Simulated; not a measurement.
# Nb2C: one candidate of a structure search, part 2 of 2

Aim: relax a trial structure of Nb2C and see where it ends.

DFT PBE, scalar-relativistic, plane waves, PAW.

## (4) Spin check on a coarse mesh

The input, input.yaml:

```yaml
crystal:
  lattice:
    - [5.0742813791, 0.0, 0.0]
    - [0.0, 5.0742813791, 0.0]
    - [0.0, 0.0, 6.1043095909]
  atoms:
    - { symbol: Nb, position: [0.2264790409, 0.5, 0.0], spin: 1.0 }
    - { symbol: Nb, position: [0.7735209591, 0.5, 0.0], spin: 1.0 }
    - { symbol: Nb, position: [0.5, 0.2264790409, 0.5], spin: 1.0 }
    - { symbol: Nb, position: [0.5, 0.7735209591, 0.5], spin: 1.0 }
    - { symbol: C, position: [0.5, 0.5, 0.25] }
    - { symbol: C, position: [0.5, 0.5, 0.75] }
basis:
  ecutwfc: 420
kpoints:
  mp_grid: { grid: [4, 4, 4] }
hamiltonian:
  xc: pbe
scf:
  occupations: { method: gaussian, width: 0.1 }
  lower_state_search: "off"
output:
  forces: true
  stress: true
  eigenvalues: true
  populations: true
magnetization:
  spin_polarized: true
```

Run with:

```sh
> dft run input.yaml --threads 1 --pin off --max-ram 2560MiB --backend cpu --events-out ev --progress --plain --runs-dir out
```

Standard output, cut to the lines that bear on the results:

```text
[...]
SCF converged after 17 iterations
Magnetization: 0.0001 μB (30.0001 up, 29.9999 down)
Absolute magnetization: 0.0001 μB (∫|ρ↑−ρ↓|, with the PAW one-centre terms)
Spin contamination: 0.0000 ħ² per cell (⟨S²⟩ above its minimum at these occupations)
Per-site moments (μB) at R_I (Å): [(1.3315158684990326e-5, 0.8509146706590733), (1.3315158685028703e-5, 0.8509146706590731), (1.3315158685123759e-5, 0.8509146706590731), (1.3315158685145724e-5, 0.850914670659073), (-1.5469021149235029e-6, 0.8509146706590731), (-1.5469021149537644e-6, [...]
Free energy (F): -18700.984098 eV
[...]
E sigma→0 (E₀):  -18700.963560 eV
Entropy (-TS):   -0.041075 eV (-6.846 meV/atom)
Fermi energy:    7.395506 eV
[...]
--- Forces (eV/Å), atoms counted from 1 ---
  atom   1  Nb    -0.00695892     0.00000000     0.00000000
  atom   2  Nb     0.00695892     0.00000000     0.00000000
  atom   3  Nb     0.00000000    -0.00695892     0.00000000
  atom   4  Nb     0.00000000     0.00695892     0.00000000
  atom   5  C      0.00000000     0.00000000     0.00000000
  atom   6  C      0.00000000     0.00000000     0.00000000
[...]
--- Stress (GPa, compression-positive) ---
        0.143595       0.000000       0.000000
        0.000000       0.143595       0.000000
        0.000000       0.000000      -0.162987
  P = ⅓ Tr σ = 0.0414 GPa (0.414 kbar)
--- Band table (eV; the first three rows and the last of 36) ---
[...]
--- Löwdin populations: 6 sites ---
  site symbol       q [e]    m [muB]
     0     Nb     12.6136     0.0000
     1     Nb     12.6136     0.0000
     2     Nb     12.6136     0.0000
     3     Nb     12.6136     0.0000
     4      C      4.6356    -0.0000
     5      C      4.6356    -0.0000
  spilling = 0.004577 (of n_electrons = 60.000000)
```

Run time: 24 s. Hardware: 1 thread of Arm Neoverse V2, shared host; peak memory 0.47 GiB.

By site:

| atom | Löwdin electrons |
| --- | --- |
| Nb1 | 12.61 |
| Nb2 | 12.61 |
| Nb3 | 12.61 |
| Nb4 | 12.61 |
| C5 | 4.64 |
| C6 | 4.64 |

The Löwdin counts miss 0.28 of the 60 electrons, which the atomic orbitals do not span, so they are no charges.

The same cell is solved with trial moments on Nb. The largest site moment that stays is 0.00 μB and the cell's total 0.00 μB. The workflow keeps spin only above 0.25 μB on a site, so the next run goes without spin.

## (5) Relaxation on the finer mesh

The end of the coarse run is made exact in the group found at a tolerance of 0.06 Å and reduced to its primitive cell.

The input, input.yaml:

```yaml
crystal:
  lattice:
    - [5.0742813791, 0.0, 0.0]
    - [0.0, 5.0742813791, 0.0]
    - [0.0, 0.0, 6.1043095909]
  atoms:
    - { symbol: Nb, position: [0.2264790409, 0.5, 0.0] }
    - { symbol: Nb, position: [0.7735209591, 0.5, 0.0] }
    - { symbol: Nb, position: [0.5, 0.2264790409, 0.5] }
    - { symbol: Nb, position: [0.5, 0.7735209591, 0.5] }
    - { symbol: C, position: [0.5, 0.5, 0.25] }
    - { symbol: C, position: [0.5, 0.5, 0.75] }
basis:
  ecutwfc: 420
kpoints:
  mp_grid: { grid: [8, 8, 6] }
hamiltonian:
  xc: pbe
scf:
  occupations: { method: gaussian, width: 0.1 }
output:
  forces: true
  stress: true
  eigenvalues: true
  write_density: true
  write_potential: true
  elf: true
  volumetric_format: npy
relax:
  adjacent_minimum: "off"
  f_tol: 0.01
  max_steps: 80
  cell: { stress_tol: 0.05 }
```

Run with:

```sh
> dft run input.yaml --threads 1 --pin off --max-ram 2560MiB --backend cpu --events-out ev --progress --plain --runs-dir out
```

Standard output:

```text
Warning: RAYON_NUM_THREADS=1 ignored (pool sized by the plan → 1); use --threads N
Engine: dft, aarch64-unknown-linux-gnu
Pseudopotentials: kind: paw
Pseudopotential: Nb, paw, valence charge 13, recommended cutoff 420 eV (normal), Nb.paw
Pseudopotential: C, paw, valence charge 4, recommended cutoff 420 eV (normal), C.paw
Functional definition: PBE
  parameter kappa = 0.804
  parameter beta = 0.06672455060314922
  exchange = pbe_x(kappa = kappa, mu = beta*pi^2/3)
  correlation = pbe_c(beta = beta)
Crystal: 6 atoms, lattice volume = 157.176 Å³
Basis set: ecut = 420 eV, 3073 PW (Γ), exchange–correlation on 72×72×90 points (8 copies of the dense FFT grid, shifted against one another)
Bands: 36, of which v1, the nominal top of the filled ones, is band 30 counted from 1 (29 counted from 0)
Symmetry: 16 space group operations
Space group: P42/mmc (ITA 131), of the structure as read, at distance tolerance 5.4e-5 Å
k-points: 60 of 384
Non-local potential: Nb, projectors of the file, l = 0: 3, l = 1: 2, l = 2: 2, l = 3: 1
Non-local potential: C, projectors of the file, l = 0: 2, l = 1: 2, l = 2: 1
PAW form: soft (Blöchl's): semilocal exchange-correlation on the pseudo side does not see the compensation charge
PAW one-centre angular grid: Nb, 590 points (default); XC on 64 Gauss nodes
PAW one-centre angular grid: C, 110 points (default); XC on 64 Gauss nodes
Initial density: superposition of atomic densities (neutral atoms: chi_scale 0, normalization atom), corrected by the library's trained network
Initial wavefunctions: pseudopotential atomic-orbital guess
Functional: x = pbe(κ = 0.804, μ = 0.2195149727645171), c = pbe(β = 0.06672455060314922)
SCF iter   1: F=—  HF=-18701.074069 eV  |F-HF|=—  |Δ(HF+E_count)|=         —  Δρ=1.48e-2  dr2=4.82e-1  ethr=1.77e-3  ⟨swp⟩=5.6  Hψ=8088  notcnv=0
preconditioner: auto → LDOS  [metal: Δε(μ)=0.002 eV  Ē_g=4.520 eV  σ=0.100 eV  W_gap=0.01  n_scr=28 (ndim 8)  ℏωp=15.7 eV  f_vac=0.035  D(μ)=7.17/eV (n_scr^D=64)  β→1.0]
SCF iter   2: F=—  HF=-18701.013084 eV  |F-HF|=—  |Δ(HF+E_count)|=   6.10e-2  Δρ=8.09e-3  dr2=1.08e-1  ethr=8.03e-4  ⟨swp⟩=2.0  Hψ=3809  notcnv=0  defer=31
SCF iter   3: F=—  HF=-18700.996253 eV  |F-HF|=—  |Δ(HF+E_count)|=   1.68e-2  Δρ=1.55e-3  dr2=4.88e-3  ethr=1.80e-4  ⟨swp⟩=2.0  Hψ=3013  notcnv=0  defer=31
SCF iter   4: F=—  HF=-18700.996614 eV  |F-HF|=—  |Δ(HF+E_count)|=   3.62e-4  Δρ=3.98e-4  dr2=2.06e-4  ethr=8.13e-6  ⟨swp⟩=2.0  Hψ=2970  notcnv=0  defer=31
SCF iter   5: F=—  HF=-18700.996675 eV  |F-HF|=—  |Δ(HF+E_count)|=   6.01e-5  Δρ=1.51e-4  dr2=4.41e-5  ethr=3.44e-7  ⟨swp⟩=2.0  Hψ=3693  notcnv=0  defer=31
SCF iter   6: F=—  HF=-18700.996642 eV  |F-HF|=—  |Δ(HF+E_count)|=   3.25e-5  Δρ=3.17e-5  dr2=9.85e-7  ethr=7.35e-8  ⟨swp⟩=2.1  Hψ=3654  notcnv=0  defer=31
SCF iter   7: F=-18700.996643 eV  HF=-18700.996643 eV  |F-HF|=2.38e-8  |Δ(HF+E_count)|=   9.70e-7  Δρ=7.81e-6  dr2=8.03e-8  ethr=1.67e-10  ⟨swp⟩=12.3  Hψ=16028  notcnv=0
SCF 1 converged in 7 iterations: F = -18700.996643 eV  dr2 = 8.03e-8
relax step   1: F+E_penalty+E_count = -18700.99664310 eV  Δ(F+E_penalty+E_count) = +0.000e0 eV  max|allowed force component| = 7.294e-2 eV/Å  Δτ_max = 0.0000 Å  P = +0.246 GPa  Ω = 157.176 Å³  (7 SCF iters, dr2 threshold 1.00e-7 eV, accepted)
Crystal: 6 atoms, lattice volume = 157.999 Å³
Basis set: ecut = 420 eV, 3093 PW (Γ), exchange–correlation on 72×72×90 points (8 copies of the dense FFT grid, shifted against one another)
Initial density: handed on by an earlier stage of this run
Initial wavefunctions: those handed on with the density
iter 1 solved again at ethr=1.24e-5 eV; its pass at ethr=3.10e-3 eV (dr2=7.43e-3 eV) is discarded
SCF iter   1: F=—  HF=-18701.004574 eV  |F-HF|=—  |Δ(HF+E_count)|=         —  Δρ=1.70e-3  dr2=7.15e-3  ethr=1.24e-5  ⟨swp⟩=2.0  Hψ=11781  notcnv=0
preconditioner: auto → LDOS  [metal: Δε(μ)=0.006 eV  Ē_g=4.391 eV  σ=0.100 eV  W_gap=0.04  n_scr=28 (ndim 8)  ℏωp=15.6 eV  f_vac=0.023  D(μ)=7.32/eV (n_scr^D=64)  β→1.0]
SCF iter   2: F=—  HF=-18701.003314 eV  |F-HF|=—  |Δ(HF+E_count)|=   1.26e-3  Δρ=1.03e-3  dr2=1.88e-3  ethr=1.19e-5  ⟨swp⟩=3.0  Hψ=4151  notcnv=0
SCF iter   3: F=—  HF=-18701.002984 eV  |F-HF|=—  |Δ(HF+E_count)|=   3.30e-4  Δρ=2.51e-4  dr2=1.18e-4  ethr=3.14e-6  ⟨swp⟩=2.2  Hψ=3433  notcnv=0
SCF iter   4: F=—  HF=-18701.002970 eV  |F-HF|=—  |Δ(HF+E_count)|=   1.42e-5  Δρ=7.92e-5  dr2=1.33e-5  ethr=1.97e-7  ⟨swp⟩=2.0  Hψ=3341  notcnv=0
SCF iter   5: F=-18701.002969 eV  HF=-18701.002968 eV  |F-HF|=3.61e-7  |Δ(HF+E_count)|=   1.80e-6  Δρ=2.49e-5  dr2=3.89e-7  ethr=1.00e-9  ⟨swp⟩=9.3  Hψ=17742  notcnv=0
SCF 2 converged in 5 iterations: F = -18701.002969 eV  dr2 = 3.89e-7
relax step   2: F+E_penalty+E_count = -18701.00296858 eV  Δ(F+E_penalty+E_count) = -6.325e-3 eV  max|allowed force component| = 2.136e-2 eV/Å  Δτ_max = 0.0024 Å  P = -0.179 GPa  Ω = 157.999 Å³  energy of the carried Pulay correction = -4.011e-4 eV  (5 SCF iters, dr2 threshold 6.00e-7 eV, accepted)
Crystal: 6 atoms, lattice volume = 157.664 Å³
Basis set: ecut = 420 eV, 3101 PW (Γ), exchange–correlation on 72×72×90 points (8 copies of the dense FFT grid, shifted against one another)
iter 1 solved again at ethr=1.66e-6 eV; its pass at ethr=3.10e-3 eV (dr2=9.93e-4 eV) is discarded
SCF iter   1: F=—  HF=-18701.004227 eV  |F-HF|=—  |Δ(HF+E_count)|=         —  Δρ=7.46e-4  dr2=7.49e-4  ethr=1.66e-6  ⟨swp⟩=3.0  Hψ=10663  notcnv=0
preconditioner: auto → LDOS  [metal: Δε(μ)=0.013 eV  Ē_g=4.411 eV  σ=0.100 eV  W_gap=0.08  n_scr=28 (ndim 8)  ℏωp=15.6 eV  f_vac=0.022  D(μ)=7.46/eV (n_scr^D=64)  β→1.0]
SCF iter   2: F=—  HF=-18701.004100 eV  |F-HF|=—  |Δ(HF+E_count)|=   1.27e-4  Δρ=3.74e-4  dr2=1.61e-4  ethr=1.25e-6  ⟨swp⟩=2.4  Hψ=4007  notcnv=0
SCF iter   3: F=—  HF=-18701.004046 eV  |F-HF|=—  |Δ(HF+E_count)|=   5.45e-5  Δρ=8.87e-5  dr2=1.13e-5  ethr=2.69e-7  ⟨swp⟩=2.5  Hψ=4000  notcnv=0
SCF iter   4: F=—  HF=-18701.004047 eV  |F-HF|=—  |Δ(HF+E_count)|=   8.04e-7  Δρ=3.08e-5  dr2=1.74e-6  ethr=1.89e-8  ⟨swp⟩=2.0  Hψ=3273  notcnv=0
SCF iter   5: F=-18701.004047 eV  HF=-18701.004047 eV  |F-HF|=1.96e-8  |Δ(HF+E_count)|=   5.92e-8  Δρ=1.10e-5  dr2=1.03e-7  ethr=7.66e-10  ⟨swp⟩=11.0  Hψ=16280  notcnv=0
SCF 3 converged in 5 iterations: F = -18701.004047 eV  dr2 = 1.03e-7
relax step   3: F+E_penalty+E_count = -18701.00404663 eV  Δ(F+E_penalty+E_count) = -1.078e-3 eV  max|allowed force component| = 3.014e-2 eV/Å  Δτ_max = 0.0014 Å  P = +0.015 GPa  Ω = 157.664 Å³  energy of the carried Pulay correction = -2.382e-4 eV  (5 SCF iters, dr2 threshold 4.59e-7 eV, accepted)
Crystal: 6 atoms, lattice volume = 157.657 Å³
iter 1 solved again at ethr=3.05e-7 eV; its pass at ethr=3.10e-3 eV (dr2=1.83e-4 eV) is discarded
SCF iter   1: F=—  HF=-18701.004178 eV  |F-HF|=—  |Δ(HF+E_count)|=         —  Δρ=2.83e-4  dr2=1.63e-4  ethr=3.05e-7  ⟨swp⟩=2.0  Hψ=9860  notcnv=0
preconditioner: auto → LDOS  [metal: Δε(μ)=0.012 eV  Ē_g=4.408 eV  σ=0.100 eV  W_gap=0.07  n_scr=28 (ndim 8)  ℏωp=15.6 eV  f_vac=0.022  D(μ)=7.51/eV (n_scr^D=64)  β→1.0]
SCF iter   2: F=—  HF=-18701.004156 eV  |F-HF|=—  |Δ(HF+E_count)|=   2.19e-5  Δρ=1.48e-4  dr2=5.14e-5  ethr=2.72e-7  ⟨swp⟩=2.4  Hψ=3616  notcnv=0
SCF iter   3: F=—  HF=-18701.004128 eV  |F-HF|=—  |Δ(HF+E_count)|=   2.80e-5  Δρ=2.09e-5  dr2=1.06e-6  ethr=8.56e-8  ⟨swp⟩=2.0  Hψ=3035  notcnv=0
SCF iter   4: F=-18701.004127 eV  HF=-18701.004127 eV  |F-HF|=1.55e-8  |Δ(HF+E_count)|=   1.18e-7  Δρ=6.40e-6  dr2=3.86e-8  ethr=9.46e-11  ⟨swp⟩=7.2  Hψ=15383  notcnv=0
SCF 4 converged in 4 iterations: F = -18701.004127 eV  dr2 = 3.86e-8
relax step   4: F+E_penalty+E_count = -18701.00412750 eV  Δ(F+E_penalty+E_count) = -8.087e-5 eV  max|allowed force component| = 9.350e-3 eV/Å  Δτ_max = 0.0011 Å  P = -0.010 GPa  Ω = 157.657 Å³  energy of the carried Pulay correction = -2.347e-4 eV  (4 SCF iters, dr2 threshold 5.68e-8 eV, accepted)
Initial wavefunctions: pseudopotential atomic-orbital guess (no wavefunctions were taken with the density)
iter 1 solved again at ethr=1.02e-7 eV; its pass at ethr=3.10e-3 eV (dr2=6.10e-5 eV) is discarded
SCF iter   1: F=—  HF=-18701.004467 eV  |F-HF|=—  |Δ(HF+E_count)|=         —  Δρ=3.92e-5  dr2=2.36e-7  ethr=1.02e-7  ⟨swp⟩=4.0  Hψ=14766  notcnv=0
preconditioner: auto → LDOS  [metal: Δε(μ)=0.011 eV  Ē_g=4.411 eV  σ=0.100 eV  W_gap=0.06  n_scr=28 (ndim 8)  ℏωp=15.6 eV  f_vac=0.022  D(μ)=7.50/eV (n_scr^D=64)  β→1.0]
SCF iter   2: F=—  HF=-18701.004467 eV  |F-HF|=—  |Δ(HF+E_count)|=   9.11e-8  Δρ=5.37e-6  dr2=4.97e-8  ethr=3.93e-10  ⟨swp⟩=2.6  Hψ=4148  notcnv=0
SCF iter   3: F=—  HF=-18701.004467 eV  |F-HF|=—  |Δ(HF+E_count)|=   1.08e-8  Δρ=2.39e-6  dr2=5.30e-9  ethr=8.28e-11  ⟨swp⟩=2.0  Hψ=3515  notcnv=0
SCF iter   4: F=—  HF=-18701.004467 eV  |F-HF|=—  |Δ(HF+E_count)|=   1.89e-9  Δρ=8.39e-7  dr2=7.11e-10  ethr=8.83e-12  ⟨swp⟩=2.0  Hψ=3668  notcnv=0
SCF iter   5: F=—  HF=-18701.004467 eV  |F-HF|=—  |Δ(HF+E_count)|=  1.56e-10  Δρ=4.44e-7  dr2=1.64e-10  ethr=1.19e-12  ⟨swp⟩=2.1  Hψ=3645  notcnv=0
SCF iter   6: F=-18701.004467 eV  HF=-18701.004467 eV  |F-HF|=7.28e-12  |Δ(HF+E_count)|=  2.18e-10  Δρ=9.11e-8  dr2=4.49e-12  ethr=1.00e-12  ⟨swp⟩=6.5  Hψ=10623  notcnv=0
SCF 5 converged in 6 iterations: F = -18701.004467 eV  dr2 = 4.49e-12
relax step   5: F+E_penalty+E_count = -18701.00446702 eV  Δ(F+E_penalty+E_count) = -3.395e-4 eV  max|allowed force component| = 9.272e-3 eV/Å  Δτ_max = 0.0000 Å  P = -0.008 GPa  Ω = 157.657 Å³  stress off target by 7.89e-3 GPa  SCF on the basis re-selected at this cell (its energy is not comparable with the rows above)  (6 SCF iters)
basis re-selected at this cell: Δ(F+E_penalty+E_count) = -3.395e-4 eV, ΔP = +0.003 GPa vs the last step (what re-selecting the basis moved, of the pressure what is left beyond the Pulay correction that the steps carried, after the strain that the cell walked since its last selection, with what the two solves' SCF thresholds leave and, on support functions, any second-order correction that the steps lacked; it is no measure of the basis error at this ecutwfc). This SCF's stress stands 7.89e-3 GPa from its target on what of the cell is left free (relax.cell.stress_tol is 5.00e-2 GPa) and its largest allowed force component is 9.27e-3 eV/Å (relax.f_tol is 1.00e-2 eV/Å): within both
SCF converged after 6 iterations
Free energy (F): -18701.004467 eV
Harris-Foulkes:  -18701.004467 eV  (|F-HF|=7.28e-12)
Internal energy: -18700.966964 eV  (E = F + TS)
E sigma→0 (E₀):  -18700.985715 eV
Entropy (-TS):   -0.037503 eV (-6.251 meV/atom)
Fermi energy:    7.389144 eV
--- Per-component energies (eV) ---
  E_band       = -835.570860
  E_kinetic    = 1754.644949
  E_local      = -6273.563841  (includes V_loc(G=0)·N_el)
  E_nonlocal   = 543.962589
  E_hartree    = 2272.417360
  E_xc         = -790.035346
  E_vxc        = -959.818379  (∫ρ·V_xc dr)
  E_paw        = -12494.295119  (= ΣΔE_a)
  E_vpaw       = -445.630934  (= ΣTr[D̂ρ^β])
  E_aug_tail   = 0.000045  (compensation charges beyond the density's cutoff)
  E_ewald      = -3714.097601
  E_smearing   = -0.037503  (= −TS)
  E_closure    = -0.000000  (closes the sum)
  Σ components = -18701.004467   (vs F -18701.004467, Δ=0.00e0)
--- Forces (eV/Å), atoms counted from 1 ---
  atom   1  Nb    -0.00927241     0.00000000     0.00000000
  atom   2  Nb     0.00927241    -0.00000000     0.00000000
  atom   3  Nb    -0.00000000    -0.00927241     0.00000000
  atom   4  Nb     0.00000000     0.00927241     0.00000000
  atom   5  C      0.00000000     0.00000000     0.00000000
  atom   6  C      0.00000000     0.00000000    -0.00000000
  max |Σ_I F_I| component: 1.67e-16 eV/Å
--- Stress (GPa, compression-positive) ---
       -0.007890       0.000000       0.000000
        0.000000      -0.007890       0.000000
        0.000000       0.000000      -0.007744
  P = ⅓ Tr σ = -0.0078 GPa (-0.078 kbar)
--- Band table (eV; the first three rows and the last of 60) ---
  k-point 0: bands = ["-47.7185", "-47.7051", "-47.1752", "-47.1752", "-25.1604", "-25.1020", "-23.9494", "-23.7736", "-23.7736", "-23.7518", "-23.4049", "-23.4049", "-23.3833", "-23.3526", "-22.2063", "-22.2063", "-3.0761", "-2.7864", "2.0876", "2.8822", "3.4710", "3.4710", "4.5603", "4.5603", "4.7165", "5.9573", "6.3516", "6.5342", "6.5342", "7.1819", "7.9608", "8.8706", "8.8706", "9.0093", "9.0093", "9.0426"]
  k-point 1: bands = ["-47.7176", "-47.7060", "-47.1752", "-47.1752", "-25.1570", "-25.1066", "-23.9356", "-23.7748", "-23.7748", "-23.7646", "-23.4036", "-23.4036", "-23.3812", "-23.3547", "-22.2063", "-22.2063", "-3.0531", "-2.8025", "2.1183", "2.7859", "3.5235", "3.5235", "4.4479", "4.4479", "4.7908", "6.1220", "6.3385", "6.6409", "6.6409", "6.8723", "8.0531", "8.5719", "8.5719", "9.3719", "9.3719", "9.4276"]
  k-point 2: bands = ["-47.7152", "-47.7085", "-47.1752", "-47.1752", "-25.1475", "-25.1185", "-23.8984", "-23.7998", "-23.7771", "-23.7771", "-23.4011", "-23.4011", "-23.3756", "-23.3603", "-22.2064", "-22.2064", "-2.9931", "-2.8487", "2.2110", "2.5760", "3.6736", "3.6736", "4.1953", "4.1953", "5.0157", "5.9383", "6.4831", "6.7575", "6.8430", "6.8430", "8.3133", "8.3133", "8.3221", "9.2528", "9.6440", "9.6749"]
  k-point 59: bands = ["-47.6472", "-47.6472", "-47.2470", "-47.2470", "-24.5834", "-24.5834", "-23.7492", "-23.7492", "-23.7126", "-23.7126", "-23.5280", "-23.5280", "-23.4288", "-23.4288", "-22.8933", "-22.8933", "-2.5338", "-2.5338", "3.5549", "3.5549", "4.0705", "4.0705", "4.2217", "4.2217", "6.1701", "6.1701", "6.3281", "6.3281", "7.2563", "7.2563", "7.5519", "7.5519", "8.2736", "8.2736", "8.5933", "8.5933"]
--- Relaxed structure (4 steps of the walk, 4 accepted, 1 SCFs on fresh bases) ---
  F+E_penalty+E_count = -18701.00446702 eV   max|allowed force component| = 9.272e-3 eV/Å   (the final SCF, on the basis selected at the relaxed cell)
  cell:  # Å, volume = 157.6570 Å³
    - [5.115017330667502, -6.790750144427617e-35, 0.0]
    - [-7.922541835165553e-35, 5.115017330667502, 0.0]
    - [0.0, 0.0, 6.02585879811198]
  atoms:
    - { symbol: Nb, position: [0.22551864110158817, 0.5, 2.629194336269025e-36] }
    - { symbol: Nb, position: [0.7744813588984117, 0.5, 2.629194336269025e-36] }
    - { symbol: Nb, position: [0.5, 0.22551864110158817, 0.49999999999999994] }
    - { symbol: Nb, position: [0.5, 0.7744813588984117, 0.49999999999999994] }
    - { symbol: C, position: [0.5, 0.5, 0.24999999999999997] }
    - { symbol: C, position: [0.5, 0.5, 0.75] }
```

It took 97 s on 1 thread of Arm Neoverse V2, shared host; peak memory 0.54 GiB.

The steps of the relaxation:

```csv
step,E - E(step 1) (eV/cell),largest force component (eV/Å),pressure (GPa),volume (Å³)
1,0.0000,0.0729,0.25,157.18
2,-0.0063,0.0214,-0.18,158.00
3,-0.0074,0.0301,0.01,157.66
4,-0.0075,0.0094,-0.01,157.66
5,-0.0078,0.0093,-0.01,157.66
```

Step 1 is the start. Step 5 repeats the geometry before it on a plane-wave basis chosen anew for that cell, so its energy need not be comparable with the rows above.

|  | before | after | change |
| --- | --- | --- | --- |
| a (Å) | 5.074 | 5.115 | +0.8 % |
| b (Å) | 5.074 | 5.115 | +0.8 % |
| c (Å) | 6.104 | 6.026 | -1.3 % |
| volume (Å³/atom) | 26.20 | 26.28 | +0.3 % |
| shortest distance (Å) | 2.063 | 2.059 | -0.2 % |
| space group (0.01 Å) | P4_2/mmc | P4_2/mmc | same |

Forces and stress were held to the start's 16 operations: a distortion of lower symmetry was not tested.

Density in a lattice plane of the grid's cell (edges 5.12 and 6.03 Å, at 0.500 of the third edge), which holds Nb and C.

Values in e/Å³, 12 rows by 10 columns:
```
0.44 1.68 4.11 3.07 0.84 0.56 0.84 3.07 4.11 1.68
0.17 0.28 0.56 0.65 1.04 1.45 1.04 0.65 0.56 0.28
0.07 0.08 0.14 0.39 1.35 1.71 1.35 0.39 0.14 0.08
0.03 0.04 0.08 0.25 0.86 1.46 0.86 0.25 0.08 0.04
0.02 0.03 0.05 0.14 0.36 0.55 0.36 0.14 0.05 0.03
0.02 0.02 0.04 0.11 0.26 0.37 0.26 0.11 0.04 0.02
0.02 0.03 0.05 0.14 0.36 0.55 0.36 0.14 0.05 0.03
0.03 0.04 0.08 0.25 0.86 1.46 0.86 0.25 0.08 0.04
0.07 0.08 0.14 0.39 1.35 1.71 1.35 0.39 0.14 0.08
0.17 0.28 0.56 0.65 1.04 1.45 1.04 0.65 0.56 0.28
0.44 1.68 4.11 3.07 0.84 0.56 0.84 3.07 4.11 1.68
0.67 3.14 4.53 4.93 1.16 0.37 1.16 4.93 4.53 3.14
```
Columns run along the first of these edges and rows up along the second, over one cell in 10 and 12 even steps from the bottom left corner. Atoms in the plane (fractional): Nb at (0.23, 0.00), Nb at (0.77, 0.00), C at (0.50, 0.25), C at (0.50, 0.75).

ELF in the same plane.

Values, 12 rows by 10 columns:
```
0.17 0.61 0.75 0.68 0.34 0.56 0.34 0.68 0.75 0.61
0.19 0.20 0.30 0.31 0.71 0.67 0.71 0.31 0.30 0.20
0.20 0.13 0.20 0.64 0.67 0.02 0.67 0.64 0.20 0.13
0.15 0.15 0.29 0.61 0.75 0.65 0.75 0.61 0.29 0.15
0.10 0.12 0.17 0.29 0.46 0.55 0.46 0.29 0.17 0.12
0.08 0.10 0.13 0.17 0.24 0.29 0.24 0.17 0.13 0.10
0.10 0.12 0.17 0.29 0.46 0.55 0.46 0.29 0.17 0.12
0.15 0.15 0.29 0.61 0.75 0.65 0.75 0.61 0.29 0.15
0.20 0.13 0.20 0.64 0.67 0.02 0.67 0.64 0.20 0.13
0.19 0.20 0.30 0.31 0.71 0.67 0.71 0.31 0.30 0.20
0.17 0.61 0.75 0.68 0.34 0.56 0.34 0.68 0.75 0.61
0.15 0.67 0.16 0.60 0.40 0.27 0.40 0.60 0.16 0.67
```
Columns run along the first of these edges and rows up along the second, over one cell in 10 and 12 even steps from the bottom left corner. Atoms in the plane (fractional): Nb at (0.23, 0.00), Nb at (0.77, 0.00), C at (0.50, 0.25), C at (0.50, 0.75).

Both are smooth fields of the valence electrons: close to the nuclei they are not physical.

Outside the cores ELF peaks at 0.80 beside C, off the lines to its neighbours, 0.7 Å from C; 0.77 in the shell around C, 0.7 Å from C; 0.64 between the atoms, 1.8 Å from Nb.

## (6) Outcome

What follows sums up all 2 parts. Changes of volume or cell count from the first structure of part 1.

| quantity | value |
| --- | --- |
| symmetry at the end (tolerance 0.05 Å) | space group P4_2/mmc (No. 131) |
| conventional cell | a = 5.115 Å, b = 5.115 Å, c = 6.026 Å, α = 90.00°, β = 90.00°, γ = 90.00° |
| volume | 26.28 Å³/atom |
| energy over the elements | +1.67 eV/atom |
| gap on the mesh | none (metal) |

**Reading.** The space group P4_2/mmc (No. 131) is kept, and the volume per atom grows by 68.1 % from the first guess. With a positive formation energy it can't be a ground state. No finished test with a distortion of lower symmetry is shown, so the end may be a saddle point. Other magnetic orders were not searched.
